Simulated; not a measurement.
# ThTe2 (CdCl2 type): how the settings move a single-point run

How sensitive is a single-point run of ThTe2 (CdCl2 type) to its settings? A reference run comes first, then four runs with altered input.

Program: an electronic-structure code. Level of theory: reference: DFT PBE, scalar-relativistic, plane waves, PAW. These are calculated values, not measurements.

8 further runs of the same task are left out: 8 set aside as unsound or not needed.

## Step 1: The system as given

It takes space group R-3m (No. 166, trigonal). Conventional cell: a = 4.538 Å, b = 4.538 Å, c = 25.963 Å, α = 90.00°, β = 90.00°, γ = 120.00°. Th (site symmetry -3m) has 6 Te at 3.15 Å as nearest neighbours. Te (site symmetry 3m) is surrounded by 3 Th at 3.15 Å.

As a file:

```
Th Te
1.0
     2.26876    1.30987    8.65421
    -2.26876    1.30987    8.65421
     0.00000   -2.61974    8.65421
Th Te
1 2
Cartesian
  0.0000 0.0000 0.0000
  0.0000 0.0000 6.9051
  0.0000 0.0000 19.0575
```

## Step 2: Baseline

Input file input.yaml:

```yaml
crystal:
  lattice:
    - [2.2687635532, 1.3098712482, 8.654209512]
    - [-2.2687635532, 1.3098712482, 8.654209512]
    - [0.0, -2.6197424964, 8.654209512]
  atoms:
    - { symbol: Th, position: [0.0, 0.0, 0.0] }
    - { symbol: Te, position: [0.265962744, 0.265962744, 0.265962744] }
    - { symbol: Te, position: [0.734037256, 0.734037256, 0.734037256] }
basis:
  ecutwfc: 420
  ecutrho_ratio: 4
kpoints:
  mp_grid: { grid: [6, 6, 6] }
  band_path:
    path:
      - [[0.0, 0.0, 0.0], [0.5, 0.5, 0.5], [0.8180608, 0.1819392, 0.5]]
      - [[0.5, -0.1819392, 0.1819392], [0.5, 0.0, 0.0], [0.0, 0.0, 0.0], [0.3409696, -0.3409696, 0.0]]
      - [[0.6590304, 0.0, 0.3409696], [0.5, 0.0, 0.5], [0.0, 0.0, 0.0]]
    npoints: 14
hamiltonian:
  xc: pbe
scf:
  occupations: { method: gaussian, width: 0.05 }
  n_extra_bands: 14
output:
  forces: true
  stress: true
  eigenvalues: true
  populations: true
  hubbard: { sites: [{ species: Th, l: f }] }
  dos: { projected: true, de: 0.02, nscf_kmesh: { grid: [9, 9, 9] } }
  bader: true
  write_density: true
  write_potential: true
  elf: true
  volumetric_format: npy
```

On the command line:

```sh
$ dft run input.yaml --threads 2 --pin off --max-ram 3072MiB --backend cpu --events-out ev --progress --plain --runs-dir out
```

Excerpt of the output:

```text
[...]
Basis set: ecut = 420 eV, 3023 PW (Γ), FFT grids on a1−a2, a2, −a2+a3, exchange–correlation on 64×128×64 points (8 copies of the dense FFT grid, shifted against one another)
[...]
k-points: 32 of 216
[...]
SCF iter   1: F=—  HF=-27197.051628 eV  |F-HF|=—  |Δ(HF+E_count)|=         —  Δρ=1.49e-3  dr2=5.45e-3  ethr=1.77e-3  ⟨swp⟩=6.1  Hψ=5166  notcnv=0
preconditioner: auto → Resta (q_TF=auto, 2.213 Å⁻¹)  ε∞=3.8  [insulator: Δε(μ)=1.755 eV  Ē_g=7.088 eV  σ=0.050 eV  W_gap=1.00  n_scr=30 (ndim 8)  ℏωp=12.0 eV  f_vac=0.262  D(μ)=0.00/eV (n_scr^D=0)  ε∞_Penn≈3.8]
SCF iter   2: F=—  HF=-27197.050679 eV  |F-HF|=—  |Δ(HF+E_count)|=   9.48e-4  Δρ=8.66e-4  dr2=9.38e-4  ethr=1.24e-5  ⟨swp⟩=2.0  Hψ=2163  notcnv=0  defer=61
[...]
SCF iter   6: F=—  HF=-27197.051099 eV  |F-HF|=—  |Δ(HF+E_count)|=   2.24e-6  Δρ=9.34e-6  dr2=3.27e-7  ethr=1.42e-8  ⟨swp⟩=3.0  Hψ=1620  notcnv=0  defer=61
SCF iter   7: F=-27197.051100 eV  HF=-27197.051100 eV  |F-HF|=4.06e-9  |Δ(HF+E_count)|=   5.19e-7  Δρ=4.50e-6  dr2=3.49e-8  ethr=2.27e-10  ⟨swp⟩=15.9  Hψ=8793  notcnv=0
[...]
SCF converged after 7 iterations
Free energy (F): -27197.051100 eV
[...]
E sigma→0 (E₀):  -27197.051100 eV
Fermi energy:    5.200500 eV
[...]
  P = ⅓ Tr σ = -0.0184 GPa (-0.184 kbar)
[...]
```

Run time: 17 s. Hardware: 2 threads of Intel Xeon 6975P-C (Granite Rapids), shared host; peak memory 0.67 GiB.

## Step 3: Variant: starting moments, ecutwfc 500 eV, hubbard.sites [{species: Th, l: f, u_eff: 6.0}], hubbard.double_counting fll, spin_polarized true

Input file input.yaml:

```yaml
crystal:
  lattice:
    - [2.268763553228, 1.309871248184, 8.654209512]
    - [-2.268763553228, 1.309871248184, 8.654209512]
    - [0.0, -2.619742496368, 8.654209512]
  atoms:
    - { symbol: Th, position: [0.0, 0.0, 0.0], spin: 1.0 }
    - { symbol: Te, position: [0.265962744, 0.265962744, 0.265962744], spin: -4.0 }
    - { symbol: Te, position: [0.734037256, 0.734037256, 0.734037256], spin: -2.0 }
basis:
  ecutwfc: "500 eV"
  ecutrho_ratio: 4
kpoints:
  mp_grid: { grid: [6, 6, 6] }
hamiltonian:
  xc: pbe
  hubbard: { sites: [{ species: Th, l: f, u_eff: 6.0 }], double_counting: fll }
scf:
  occupations: { method: gaussian, width: 0.05 }
output:
  forces: true
  stress: true
magnetization:
  spin_polarized: true
```

On the command line:

```sh
$ dft run input.yaml --threads 2 --pin off --max-ram 3072MiB --backend cpu --events-out ev --progress --plain --runs-dir out
```

The program printed:

```text
Warning: RAYON_NUM_THREADS=2 ignored (pool sized by the plan → 2); use --threads N
basis.fft_grid_basis auto: the FFT boxes are laid along the combinations [[1, 0, -1], [0, 1, -1], [0, 0, 1]] of the cell's own vectors, 4.538, 4.538 and 9.042 Å long. The dense box has 36×36×72 points. Along the cell's own vectors, as sized, it would have 72×72×72, 4.00 times as many. Of the 6 symmetry operations that the crystal satisfies within crystal.symmetry.tolerance (time reversal apart; of a slab, those that keep its plane) the dense box along the cell's own vectors carries 6, and the one as laid loses 4 of those. basis.fft_grid_basis: typed keeps the cell's own vectors: state it where this run's energies or levels are differenced outside the engine with another run's, or held beside a run that keeps those vectors.
Th: projections on atomic orbitals take those of the free atom [Xe 4f14 5d10] 5f0 6s2 6p6 6d2 7s2, of charge +0.00 (hamiltonian.pseudopotentials.projection_atoms); the dataset's partial waves leave at most 9.8e-5 of an orbital's norm unspanned inside its sphere
Te: projections on atomic orbitals take those of the free atom [Kr] 4d10 5s2 5p4, of charge +0.00 (hamiltonian.pseudopotentials.projection_atoms); the dataset's partial waves leave at most 7.8e-6 of an orbital's norm unspanned inside its sphere
Engine: dft, x86_64-unknown-linux-gnu
Pseudopotentials: kind: paw
Pseudopotential: Th, paw, valence charge 12, recommended cutoff 420 eV (normal), Th.paw
Pseudopotential: Te, paw, valence charge 16, recommended cutoff 420 eV (normal), Te.paw
Functional definition: PBE
  parameter kappa = 0.804
  parameter beta = 0.06672455060314922
  exchange = pbe_x(kappa = kappa, mu = beta*pi^2/3)
  correlation = pbe_c(beta = beta)
Crystal: 3 atoms, lattice volume = 154.311 Å³
Basis set: ecut = 500 eV, 3919 PW (Γ), FFT grids on a1−a3, a2−a3, a3, exchange–correlation on 72×72×144 points (8 copies of the dense FFT grid, shifted against one another)
Bands: 31, of which v1, the nominal top of the filled ones, is band 22 counted from 1 (21 counted from 0)
Symmetry: 6 space group operations
Space group: R3m (ITA 160), of the structure as read, at distance tolerance 5.4e-5 Å
Magnetic group: BNS 160.65 (UNI 1295), of the structure as read, at distance tolerance 5.4e-5 Å
k-points: 32 of 216 (time reversal used)
Non-local potential: Th, projectors of the file, l = 0: 3, l = 1: 2, l = 2: 2, l = 3: 3
Non-local potential: Te, projectors of the file, l = 0: 2, l = 1: 2, l = 2: 2, l = 3: 2
PAW form: soft (Blöchl's): semilocal exchange-correlation on the pseudo side does not see the compensation charge
PAW one-centre angular grid: Th, 590 points (default); XC on 64 Gauss nodes
PAW one-centre angular grid: Te, 590 points (default); XC on 64 Gauss nodes
Initial density: superposition of atomic densities (chi_scale 0.1, normalization cell, long waves kept (reshape's long-wave potential 0.07 eV rms))
Starting moments: Σ|m| = 7 μB on 3 of 3 sites
Initial wavefunctions: pseudopotential atomic-orbital guess
Functional: x = pbe(κ = 0.804, μ = 0.2195149727645171), c = pbe(β = 0.06672455060314922)
SCF iter   1: F=—  HF=-27193.801503 eV  |F-HF|=—  |Δ(HF+E_count)|=         —  Δρ=1.02e-1 (↑9.18e-2 ↓1.02e-1)  dr2=1.92e0  dr2_m=1.31e1  M=0.000 μB ∫|m|=0.752 μB  β_m=0.30  ethr=3.10e-3  ⟨swp⟩=6.3  Hψ=8822  notcnv=0
preconditioner: auto → Resta (q_TF=auto, 2.213 Å⁻¹)  ε∞=3.6  [insulator: Δε(μ)=0.840 eV  Ē_g=7.347 eV  σ=0.050 eV  W_gap=1.00  n_scr=30 (ndim 8)  ℏωp=12.0 eV  f_vac=0.241  D(μ)=0.00/eV (n_scr^D=0)  ε∞_Penn≈3.6]
spin=Collinear: Resta preconditioning applied to the charge; magnetization (m = ρ↑ − ρ↓) channel mixes plain (no charge-response kernel on spin).
SCF iter   2: F=—  HF=-27194.752286 eV  |F-HF|=—  |Δ(HF+E_count)|=   9.51e-1  Δρ=7.14e-2 (↑6.54e-2 ↓7.14e-2)  dr2=7.48e-1  dr2_m=6.53e0  M=0.000 μB ∫|m|=0.573 μB  β_m=0.30  ethr=3.10e-3  ⟨swp⟩=2.1  Hψ=2777  notcnv=0  defer=299
SCF iter   3: F=—  HF=-27195.237945 eV  |F-HF|=—  |Δ(HF+E_count)|=   4.86e-1  Δρ=4.82e-2 (↑4.79e-2 ↓4.82e-2)  dr2=9.14e-2  dr2_m=3.25e0  M=0.000 μB ∫|m|=0.439 μB  β_m=0.30  ethr=1.70e-3  ⟨swp⟩=3.8  Hψ=3387  notcnv=0  defer=300
SCF iter   4: F=—  HF=-27195.546607 eV  |F-HF|=—  |Δ(HF+E_count)|=   3.09e-1  Δρ=3.41e-2 (↑3.36e-2 ↓3.41e-2)  dr2=1.34e-2  dr2_m=1.62e0  M=0.000 μB ∫|m|=0.352 μB  β_m=0.30  ethr=2.08e-4  ⟨swp⟩=4.5  Hψ=3537  notcnv=0  defer=300
SCF iter   5: F=—  HF=-27195.711240 eV  |F-HF|=—  |Δ(HF+E_count)|=   1.65e-1  Δρ=2.41e-2 (↑2.41e-2 ↓2.37e-2)  dr2=3.52e-3  dr2_m=8.05e-1  M=0.000 μB ∫|m|=0.277 μB  β_m=0.30  ethr=3.05e-5  ⟨swp⟩=3.1  Hψ=3117  notcnv=0  defer=298
SCF iter   6: F=—  HF=-27195.795384 eV  |F-HF|=—  |Δ(HF+E_count)|=   8.41e-2  Δρ=1.69e-2 (↑1.69e-2 ↓1.68e-2)  dr2=3.09e-4  dr2_m=4.02e-1  M=0.000 μB ∫|m|=0.218 μB  β_m=0.30  ethr=7.99e-6  ⟨swp⟩=2.1  Hψ=3068  notcnv=0  defer=298
SCF iter   7: F=—  HF=-27195.839135 eV  |F-HF|=—  |Δ(HF+E_count)|=   4.38e-2  Δρ=1.19e-2 (↑1.19e-2 ↓1.19e-2)  dr2=1.08e-4  dr2_m=2.01e-1  M=0.000 μB ∫|m|=0.173 μB  β_m=0.30  ethr=7.01e-7  ⟨swp⟩=3.2  Hψ=3584  notcnv=0  defer=298
Mixer restart at iter 7: flushing history
spin-set hold released at iteration 7 (site moments contracting): the magnetisation degrees of freedom join the quasi-Newton model from the next iteration; the mixer history was flushed
SCF iter   8: F=—  HF=-27195.861971 eV  |F-HF|=—  |Δ(HF+E_count)|=   2.28e-2  Δρ=8.46e-3 (↑8.46e-3 ↓8.44e-3)  dr2=6.00e-5  dr2_m=1.01e-1  M=0.000 μB ∫|m|=0.137 μB  β_m=0.65  ethr=2.46e-7  ⟨swp⟩=3.0  Hψ=3564  notcnv=0  defer=298
SCF iter   9: F=—  HF=-27195.888153 eV  |F-HF|=—  |Δ(HF+E_count)|=   2.62e-2  Δρ=3.21e-4 (↑2.90e-4 ↓3.21e-4)  dr2=1.54e-5  dr2_m=1.32e-4  M=0.000 μB ∫|m|=0.029 μB  β_m=0.82  ethr=1.36e-7  ⟨swp⟩=3.9  Hψ=4504  notcnv=0  defer=298
SCF iter  10: F=—  HF=-27195.888501 eV  |F-HF|=—  |Δ(HF+E_count)|=   3.48e-4  Δρ=1.37e-4 (↑1.37e-4 ↓1.19e-4)  dr2=6.01e-6  dr2_m=2.30e-5  M=0.000 μB ∫|m|=0.013 μB  β_m=0.91  ethr=3.50e-8  ⟨swp⟩=3.0  Hψ=3521  notcnv=0  defer=298
SCF iter  11: F=—  HF=-27195.888584 eV  |F-HF|=—  |Δ(HF+E_count)|=   8.30e-5  Δρ=3.87e-5 (↑1.72e-5 ↓3.87e-5)  dr2=1.29e-5  dr2_m=6.62e-7  M=0.000 μB ∫|m|=0.002 μB  β_m=0.78  ethr=1.37e-8  ⟨swp⟩=2.8  Hψ=3414  notcnv=0  defer=298
iter 12 did not close the SCF: its close was put off for a magnetic moment that had not settled (scf_convergence_deferred on its scf_iter line)
SCF iter  12: F=-27195.888584 eV  HF=-27195.888584 eV  |F-HF|=2.01e-7  |Δ(HF+E_count)|=   1.04e-7  Δρ=6.35e-6 (↑6.35e-6 ↓5.20e-6)  dr2=5.58e-8  dr2_m=4.38e-8  M=0.000 μB ∫|m|=0.001 μB  β_m=0.89  ethr=2.27e-10  ⟨swp⟩=3.8  Hψ=8639  notcnv=0
iter 13 did not close the SCF: its close was put off for a magnetic moment that had not settled (scf_convergence_deferred on its scf_iter line)
SCF iter  13: F=-27195.888584 eV  HF=-27195.888584 eV  |F-HF|=2.73e-9  |Δ(HF+E_count)|=   2.90e-7  Δρ=8.67e-7 (↑8.55e-7 ↓8.67e-7)  dr2=9.29e-9  dr2_m=4.36e-10  M=0.000 μB ∫|m|=0.000 μB  β_m=0.94  ethr=1.27e-10  ⟨swp⟩=2.8  Hψ=7189  notcnv=0
iter 14 did not close the SCF: its close was put off for a magnetic moment that had not settled (scf_convergence_deferred on its scf_iter line)
SCF iter  14: F=-27195.888584 eV  HF=-27195.888584 eV  |F-HF|=3.78e-10  |Δ(HF+E_count)|=   6.21e-9  Δρ=3.87e-7 (↑3.87e-7 ↓3.21e-7)  dr2=1.92e-9  dr2_m=5.12e-11  M=0.000 μB ∫|m|=0.000 μB  β_m=0.97  ethr=2.11e-11  ⟨swp⟩=1.6  Hψ=5592  notcnv=0
SCF iter  15: F=-27195.888584 eV  HF=-27195.888584 eV  |F-HF|=1.82e-11  |Δ(HF+E_count)|=   1.16e-9  Δρ=1.17e-7 (↑1.17e-7 ↓1.05e-7)  dr2=9.82e-11  dr2_m=5.89e-12  M=0.000 μB ∫|m|=0.000 μB  ethr=4.37e-12  ⟨swp⟩=1.0  Hψ=5279  notcnv=0
SCF 1 converged in 15 iterations: F = -27195.888584 eV  dr2 = 9.82e-11
WARN: the starting moments were not kept: the SCF closed with an absolute magnetisation of 7.7e-6 μB, where they sum to 7 μB in size (3 sites). That is at most 0.1 of that sum. Measured as dr2_m measures the in/out step, that magnetisation stands 1.8e-12 eV from none, at or under the dr2_threshold of 1.0e-7 eV: it is no larger than a step whose dr2_m would equal this threshold. The system may hold no moment; this SCF shows only that its start led to no more than that. To try another start: raise the starting moments (crystal.atoms[].spin, magnetization.per_species, magnetization.initial_magnetization, or on a non-collinear deck that types none of these the spinor_matrix: blocks that start its atoms; where the total moment is fixed, keep their sum and leave initial_magnetization as it is; typed ones take the place of any that the run laid by itself, positive ones on a crystal's lanthanoids without a Hubbard term where scf.initial_density.shell_occupations: [] is typed) or, if the notice of its spin-set hold's release reads "site moments contracting" or "site moments show no strong build", lengthen the hold (scf.mixing.spin_hold: { on: { confirm: 4 } }). Each may lead to a state that holds a moment. A second SCF, from the converged charge density, with the starting moments and any scf.initial_density.shell_occupations laid on it anew, would have followed, and was not run: the deck does not ask for one (magnetization.retry_lost_moments is false, the default). To let it run, set magnetization.retry_lost_moments: true and run the deck again, where that key's refused combinations let it; where memory then withholds it, that run's warning says so.
SCF converged after 15 iterations
Magnetization: 0.0000 μB (22.0000 up, 22.0000 down)
Absolute magnetization: 0.0000 μB (∫|ρ↑−ρ↓|, with the PAW one-centre terms)
Spin contamination: 0.0000 ħ² per cell (⟨S²⟩ above its minimum at these occupations)
Per-site moments (μB) at R_I (Å): [(-1.1378358760008962e-6, 1.2993725822125481), (1.2251488304986562e-6, 1.2993725822125481), (1.37234935380698e-6, 1.2993725822125481)]
Free energy (F): -27195.888584 eV
Harris-Foulkes:  -27195.888584 eV  (|F-HF|=1.82e-11)
Internal energy: -27195.888584 eV  (E = F + TS)
E sigma→0 (E₀):  -27195.888584 eV
Fermi energy:    5.271413 eV
--- Per-component energies (eV) ---
  E_band       = -746.671337
  E_kinetic    = 582.831376
  E_local      = -5065.220263  (includes V_loc(G=0)·N_el)
  E_nonlocal   = -466.600707
  E_hartree    = 2695.872158
  E_xc         = -637.488121
  E_vxc        = -385.432867  (∫ρ·V_xc dr)
  E_hubbard    = 0.733758  (on-site DFT+U / exact-exchange correction)
  E_vhub       = 0.713765  (the Hubbard potential's part of the band-sum identity)
  E_paw        = -21371.146560  (= ΣΔE_a)
  E_vpaw       = -804.706548  (= ΣTr[D̂ρ^β])
  E_aug_tail   = -0.000077  (compensation charges beyond the density's cutoff)
  E_ewald      = -2934.870148
  E_smearing   = -0.000000  (= −TS)
  E_closure    = -0.000000  (closes the sum)
  Σ components = -27195.888584   (vs F -27195.888584, Δ=0.00e0)
--- Forces (eV/Å), atoms counted from 1 ---
  atom   1  Th     0.00000000     0.00000000     0.00000050
  atom   2  Te     0.00000000    -0.00000000    -0.40620805
  atom   3  Te    -0.00000000     0.00000000     0.40620678
  max |Σ_I F_I| component: 7.71e-7 eV/Å
--- Stress (GPa, compression-positive) ---
        1.080986       0.000000      -0.000000
        0.000000       1.080986       0.000000
       -0.000000       0.000000       1.411750
  P = ⅓ Tr σ = 1.1912 GPa (11.912 kbar)
Occupation matrices written to <dir>
```

It took 13 s on 2 threads of Intel Xeon 6975P-C (Granite Rapids), shared host; peak memory 0.79 GiB.

Changing the spin polarisation, cutoff and Hubbard U moves the energy by +387.5 meV/atom, and the pressure goes from 0.0 to 1.2 GPa, the gap on the mesh goes from 1.75 to 1.21 eV and the largest force goes from 0.01 to 0.41 eV/Å. The U term adds an energy of its own, so the shift says nothing about which run is better.

## Step 4: Changing settings: hubbard.sites [{species: Th, l: f, u_eff: 2.0}], hubbard.double_counting fll

Input file input.yaml:

```yaml
crystal:
  lattice:
    - [2.268763553228, 1.309871248184, 8.654209512]
    - [-2.268763553228, 1.309871248184, 8.654209512]
    - [0.0, -2.619742496368, 8.654209512]
  atoms:
    - { symbol: Th, position: [0.0, 0.0, 0.0] }
    - { symbol: Te, position: [0.265962744, 0.265962744, 0.265962744] }
    - { symbol: Te, position: [0.734037256, 0.734037256, 0.734037256] }
basis:
  ecutwfc: 420
  ecutrho_ratio: 4
kpoints:
  mp_grid: { grid: [6, 6, 6] }
hamiltonian:
  xc: pbe
  hubbard: { sites: [{ species: Th, l: f, u_eff: 2.0 }], double_counting: fll }
scf:
  occupations: { method: gaussian, width: 0.05 }
output:
  forces: true
  stress: true
```

On the command line:

```sh
$ dft run input.yaml --threads 2 --pin off --max-ram 3072MiB --backend cpu --events-out ev --progress --plain --runs-dir out
```

The program printed:

```text
Warning: RAYON_NUM_THREADS=2 ignored (pool sized by the plan → 2); use --threads N
basis.fft_grid_basis auto: the FFT boxes are laid along the combinations [[1, 0, -1], [0, 1, -1], [0, 0, 1]] of the cell's own vectors, 4.538, 4.538 and 9.042 Å long. The dense box has 32×32×64 points. Along the cell's own vectors, as sized, it would have 64×64×64, 4.00 times as many. Of the 12 symmetry operations that the crystal satisfies within crystal.symmetry.tolerance (time reversal apart; of a slab, those that keep its plane) the dense box along the cell's own vectors carries 12, and the one as laid loses 8 of those. basis.fft_grid_basis: typed keeps the cell's own vectors: state it where this run's energies or levels are differenced outside the engine with another run's, or held beside a run that keeps those vectors.
Th: projections on atomic orbitals take those of the free atom [Xe 4f14 5d10] 5f0 6s2 6p6 6d2 7s2, of charge +0.00 (hamiltonian.pseudopotentials.projection_atoms); the dataset's partial waves leave at most 9.8e-5 of an orbital's norm unspanned inside its sphere
Te: projections on atomic orbitals take those of the free atom [Kr] 4d10 5s2 5p4, of charge +0.00 (hamiltonian.pseudopotentials.projection_atoms); the dataset's partial waves leave at most 7.8e-6 of an orbital's norm unspanned inside its sphere
[... 9 set-up lines as earlier in the session ...]
Crystal: 3 atoms, lattice volume = 154.311 Å³
Basis set: ecut = 420 eV, 3023 PW (Γ), FFT grids on a1−a3, a2−a3, a3, exchange–correlation on 64×64×128 points (8 copies of the dense FFT grid, shifted against one another)
Bands: 26, of which v1, the nominal top of the filled ones, is band 22 counted from 1 (21 counted from 0)
Symmetry: 12 space group operations
Space group: R-3m (ITA 166), of the structure as read, at distance tolerance 5.4e-5 Å
k-points: 32 of 216
[... 5 set-up lines as earlier in the session ...]
Initial density: superposition of atomic densities (chi_scale 0.1, normalization cell, long waves of neutral atoms under a Hubbard term (reshape's long-wave potential 0.11 eV rms, cloud 3.44 Å wide))
[... 2 set-up lines as earlier in the session ...]
SCF iter   1: F=—  HF=-27197.217859 eV  |F-HF|=—  |Δ(HF+E_count)|=         —  Δρ=2.52e-2  dr2=3.86e0  ethr=3.10e-3  ⟨swp⟩=5.6  Hψ=3389  notcnv=0
preconditioner: auto → Resta (q_TF=auto, 2.213 Å⁻¹)  ε∞=5.8  [insulator: Δε(μ)=1.292 eV  Ē_g=5.461 eV  σ=0.050 eV  W_gap=1.00  n_scr=30 (ndim 8)  ℏωp=12.0 eV  f_vac=0.241  D(μ)=0.00/eV (n_scr^D=0)  ε∞_Penn≈5.8]
SCF iter   2: F=—  HF=-27196.618470 eV  |F-HF|=—  |Δ(HF+E_count)|=   5.99e-1  Δρ=1.22e-2  dr2=4.05e-1  ethr=3.10e-3  ⟨swp⟩=4.2  Hψ=2022  notcnv=0
SCF iter   3: F=—  HF=-27196.558371 eV  |F-HF|=—  |Δ(HF+E_count)|=   6.01e-2  Δρ=5.61e-3  dr2=8.96e-2  ethr=9.20e-4  ⟨swp⟩=2.9  Hψ=1129  notcnv=0
SCF iter   4: F=—  HF=-27196.549735 eV  |F-HF|=—  |Δ(HF+E_count)|=   8.64e-3  Δρ=1.18e-3  dr2=5.15e-3  ethr=2.04e-4  ⟨swp⟩=2.6  Hψ=1176  notcnv=0
SCF iter   5: F=—  HF=-27196.551393 eV  |F-HF|=—  |Δ(HF+E_count)|=   1.66e-3  Δρ=3.66e-4  dr2=7.61e-4  ethr=1.17e-5  ⟨swp⟩=2.0  Hψ=1216  notcnv=0
SCF iter   6: F=—  HF=-27196.551829 eV  |F-HF|=—  |Δ(HF+E_count)|=   4.35e-4  Δρ=1.74e-4  dr2=1.38e-4  ethr=1.73e-6  ⟨swp⟩=2.0  Hψ=1440  notcnv=0
SCF iter   7: F=—  HF=-27196.551976 eV  |F-HF|=—  |Δ(HF+E_count)|=   1.47e-4  Δρ=5.57e-5  dr2=1.04e-5  ethr=3.13e-7  ⟨swp⟩=3.0  Hψ=1716  notcnv=0
SCF iter   8: F=—  HF=-27196.552062 eV  |F-HF|=—  |Δ(HF+E_count)|=   8.60e-5  Δρ=1.57e-5  dr2=7.38e-7  ethr=2.36e-8  ⟨swp⟩=2.0  Hψ=1089  notcnv=0
SCF iter   9: F=-27196.552064 eV  HF=-27196.552064 eV  |F-HF|=5.12e-8  |Δ(HF+E_count)|=   1.58e-6  Δρ=5.62e-6  dr2=7.90e-8  ethr=2.27e-10  ⟨swp⟩=6.0  Hψ=3536  notcnv=0
SCF 1 converged in 9 iterations: F = -27196.552064 eV  dr2 = 7.90e-8
SCF converged after 9 iterations
Free energy (F): -27196.552064 eV
Harris-Foulkes:  -27196.552064 eV  (|F-HF|=5.12e-8)
Internal energy: -27196.552064 eV  (E = F + TS)
E sigma→0 (E₀):  -27196.552064 eV
Fermi energy:    5.208362 eV
--- Per-component energies (eV) ---
  E_band       = -744.252803
  E_kinetic    = 583.677099
  E_local      = -5072.206877  (includes V_loc(G=0)·N_el)
  E_nonlocal   = -462.771601
  E_hartree    = 2699.041286
  E_xc         = -636.578946
  E_vxc        = -384.372531  (∫ρ·V_xc dr)
  E_hubbard    = 0.437045  (on-site DFT+U / exact-exchange correction)
  E_vhub       = 0.415076  (the Hubbard potential's part of the band-sum identity)
  E_paw        = -21373.279537  (= ΣΔE_a)
  E_vpaw       = -807.078906  (= ΣTr[D̂ρ^β])
  E_aug_tail   = -0.000385  (compensation charges beyond the density's cutoff)
  E_ewald      = -2934.870148
  E_smearing   = -0.000000  (= −TS)
  E_closure    = -0.000000  (closes the sum)
  Σ components = -27196.552064   (vs F -27196.552064, Δ=0.00e0)
--- Forces (eV/Å), atoms counted from 1 ---
  atom   1  Th     0.00000000     0.00000000    -0.00000000
  atom   2  Te    -0.00000000    -0.00000000    -0.12795883
  atom   3  Te     0.00000000     0.00000000     0.12795883
  max |Σ_I F_I| component: 7.89e-30 eV/Å
--- Stress (GPa, compression-positive) ---
        0.345062       0.000000      -0.000000
        0.000000       0.345062       0.000000
       -0.000000       0.000000       0.401695
  P = ⅓ Tr σ = 0.3639 GPa (3.639 kbar)
Occupation matrices written to <dir>
```

It took 2.9 s on 2 threads of Intel Xeon 6975P-C (Granite Rapids), shared host; peak memory 0.63 GiB.

Changing the Hubbard U moves the energy by +166.3 meV/atom, and the pressure goes from 0.0 to 0.4 GPa, the gap on the mesh goes from 1.75 to 1.57 eV and the largest force goes from 0.01 to 0.13 eV/Å. The U term adds an energy of its own, so the shift says nothing about which run is better.

(Part 1 of 2 ends here.)
